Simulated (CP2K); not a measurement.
# AlClF2 (SMILES [F][Al]([F])[Cl]): PM6

What is the vertical singlet–triplet gap of AlClF2 at PM6? 

The results are computed with CP2K 2026.2.

5 further runs of the same task are left out: 2 that didn't finish, 3 set aside as unsound or not needed.

## 1. Starting point

AlClF2 has 4 atoms, charge 0, and is taken as a singlet. As SMILES, `[F][Al]([F])[Cl]`. The shape is that of a PBE0-D4/def2-TZVP optimisation.

Bond lengths: F1–Al2 1.631 Å, Al2–F3 1.631 Å, Al2–Cl4 2.061 Å. Angles: F1–Al2–F3 119.0°, F1–Al2–Cl4 120.5°, F3–Al2–Cl4 120.5°.

## 2. The energy at PM6

mol.inp

```
&GLOBAL
 PROJECT mol
 RUN_TYPE ENERGY
 PRINT_LEVEL MEDIUM
&END GLOBAL

&FORCE_EVAL
 METHOD Quickstep
 &DFT
  CHARGE 0
  MULTIPLICITY 1
  &QS
   METHOD PM6
   EPS_DEFAULT 1.0E-10
   &SE
    &COULOMB
     CUTOFF [angstrom] 50
     RC_RANGE [angstrom] 0
    &END COULOMB
    &EXCHANGE
     CUTOFF [angstrom] 50
     RC_RANGE [angstrom] 0
    &END EXCHANGE
   &END SE
  &END QS
  &POISSON
   PERIODIC NONE
   POISSON_SOLVER ANALYTIC
  &END POISSON
  &SCF
   SCF_GUESS ATOMIC
   EPS_SCF 1.0E-06
   MAX_SCF 50
   &OT ON
    MINIMIZER DIIS
    PRECONDITIONER FULL_SINGLE_INVERSE
   &END OT
   &OUTER_SCF
    EPS_SCF 1.0E-06
    MAX_SCF 5
   &END OUTER_SCF
  &END SCF
  &PRINT
   &MOMENTS
    PERIODIC F
    REFERENCE COM
    MAX_MOMENT 1
   &END MOMENTS
   &MO_CUBES
    NLUMO 3
    NHOMO -1
    WRITE_CUBE F
   &END MO_CUBES
   &HIRSHFELD OFF
   &END HIRSHFELD
  &END PRINT
 &END DFT
 &SUBSYS
  &CELL
   ABC [angstrom] 18.3 18.6 18.2
   PERIODIC NONE
  &END CELL
  &COORD
   SCALED T
   F    0.56385738   0.55684220   0.56011538
   Al   0.51315137   0.51530941   0.49989176
   F    0.52431038   0.42912285   0.48790110
   Cl   0.43614262   0.57087715   0.43988462
  &END COORD
 &END SUBSYS
&END FORCE_EVAL
```

The run is started by

```console
$ OMP_NUM_THREADS=1 cp2k.psmp -i mol.inp -o mol.out
```

What it wrote:

```text
CP2K| version string:                                       CP2K version 2026.2
[...]
 GLOBAL| Method name                                                        CP2K
[...]
 GLOBAL| Run type                                                         ENERGY
[...]
                             - Atoms:                                          4
[...]
                             - Spherical basis functions:                     26
[...]
 Number of electrons:                                                         24
[...]
     1 OT DIIS     0.80E-01    0.0     0.31090753       -43.4871633019 -4.35E+01
[...]
     4 OT DIIS     0.80E-01    0.0     0.00000049       -46.0883863552 -8.60E-11
  *** SCF run converged in     4 steps ***
  Core-core repulsion energy [eV]:                           1033.78793433510828
  Core Hamiltonian energy [eV]:                             -2119.49756816416721
  Two-electron integral energy [eV]:                         -336.83827722420631
  Electronic energy [eV]:                                   -2287.91670677627053
  Total energy [eV]:                                        -1254.12877244116203
  Atomic reference energy [eV]:                              1243.62900238354382
  Heat of formation [kcal/mol]:                              -242.13046882159594
[...]
 SE_DIPOLE| Moment [Debye]          0.03414637      -0.02563213       0.02763277
 SE_DIPOLE| Derivative [a.u.]       0.00000000       0.00000000       0.00000000
 *** WARNING in qs_scf_post_se.F:140 :: Printing of MO cube files not ***
 *** implemented for Semi-Empirical method.                           ***
 ENERGY| Total FORCE_EVAL ( QS ) energy [hartree]            -46.088386355219967
[...]
```

It took 0.64 s on 1 thread of Arm Neoverse V1, shared host.

## 3. The triplet, same level

qs.inp

```
&GLOBAL
   PROJECT qs
   RUN_TYPE ENERGY
   PRINT_LEVEL MEDIUM
&END GLOBAL

&FORCE_EVAL
   METHOD Quickstep
   &DFT
      MULTIPLICITY 3
      UKS T
      &QS
         METHOD PM6
         EPS_DEFAULT 1.0E-10
         &SE
            &COULOMB
               CUTOFF [angstrom] 50
               RC_RANGE [angstrom] 0
            &END COULOMB
            &EXCHANGE
               CUTOFF [angstrom] 50
               RC_RANGE [angstrom] 0
            &END EXCHANGE
         &END SE
      &END QS
      &POISSON
         PERIODIC NONE
         POISSON_SOLVER ANALYTIC
      &END POISSON
      &SCF
         SCF_GUESS ATOMIC
         EPS_SCF 1.0E-06
         MAX_SCF 50
         &OT
            MINIMIZER DIIS
            PRECONDITIONER FULL_SINGLE_INVERSE
         &END OT
         &OUTER_SCF
            EPS_SCF 1.0E-06
            MAX_SCF 5
         &END OUTER_SCF
      &END SCF
      &PRINT
         &MOMENTS
            PERIODIC F
            REFERENCE COM
            MAX_MOMENT 1
         &END MOMENTS
         &MO_CUBES
            NLUMO 3
            NHOMO -1
            WRITE_CUBE F
         &END MO_CUBES
         &HIRSHFELD OFF
         &END HIRSHFELD
      &END PRINT
   &END DFT
   &SUBSYS
      &CELL
         ABC 18.3 18.6 18.2
         PERIODIC NONE
      &END CELL
      &COORD
         SCALED T
         F    0.56385738   0.55684220   0.56011538
         Al   0.51315137   0.51530941   0.49989176
         F    0.52431038   0.42912285   0.48790110
         Cl   0.43614262   0.57087715   0.43988462
      &END COORD
   &END SUBSYS
&END FORCE_EVAL
```

The run is started by

```console
$ OMP_NUM_THREADS=1 cp2k.psmp -i qs.inp -o qs.out
```

What it wrote:

```text
CP2K| version string:                                       CP2K version 2026.2
[...]
 GLOBAL| Method name                                                        CP2K
[...]
 GLOBAL| Run type                                                         ENERGY
[...]
                             - Atoms:                                          4
[...]
                             - Spherical basis functions:                     26
[...]
 Number of electrons:                                                         13
[...]
     1 OT DIIS     0.80E-01    0.0     0.15282175       -43.4783052058 -4.35E+01
[...]
    43 OT DIIS     0.80E-01    0.0     0.00000093       -45.8725442733 -8.74E-10
  *** SCF run converged in    43 steps ***
  Core-core repulsion energy [eV]:                           1033.78793433510828
  Core Hamiltonian energy [eV]:                             -2098.47357567120525
  Two-electron integral energy [eV]:                         -367.13953872182242
  Electronic energy [eV]:                                   -2282.04334503211658
  Total energy [eV]:                                        -1248.25541069700807
  Atomic reference energy [eV]:                              1243.62900238354382
  Heat of formation [kcal/mol]:                              -106.68751865536841
[...]
 SE_DIPOLE| Moment [Debye]          3.78052246      -2.77234811       2.92935197
 SE_DIPOLE| Derivative [a.u.]       0.00000000       0.00000000       0.00000000
 *** WARNING in qs_scf_post_se.F:140 :: Printing of MO cube files not ***
 *** implemented for Semi-Empirical method.                           ***
 ENERGY| Total FORCE_EVAL ( QS ) energy [hartree]            -45.872544273276795
[...]
```

Run time: 1.6 s. Hardware: 1 thread of Arm Neoverse V1, shared host.

## 4. What came out

At PM6:

| quantity | value |
| --- | --- |
| singlet: total energy | -46.08839 Eh |
| singlet: dipole moment | 0.05 D |
| singlet: heat of formation | -242.1 kcal/mol |
| triplet: total energy | -45.87254 Eh |
| triplet: dipole moment | 5.53 D |
| triplet: heat of formation | -106.7 kcal/mol |
| vertical energy of the triplet above the singlet | 5.873 eV |

At this shape the triplet lies 5.87 eV (135 kcal/mol) above the singlet.
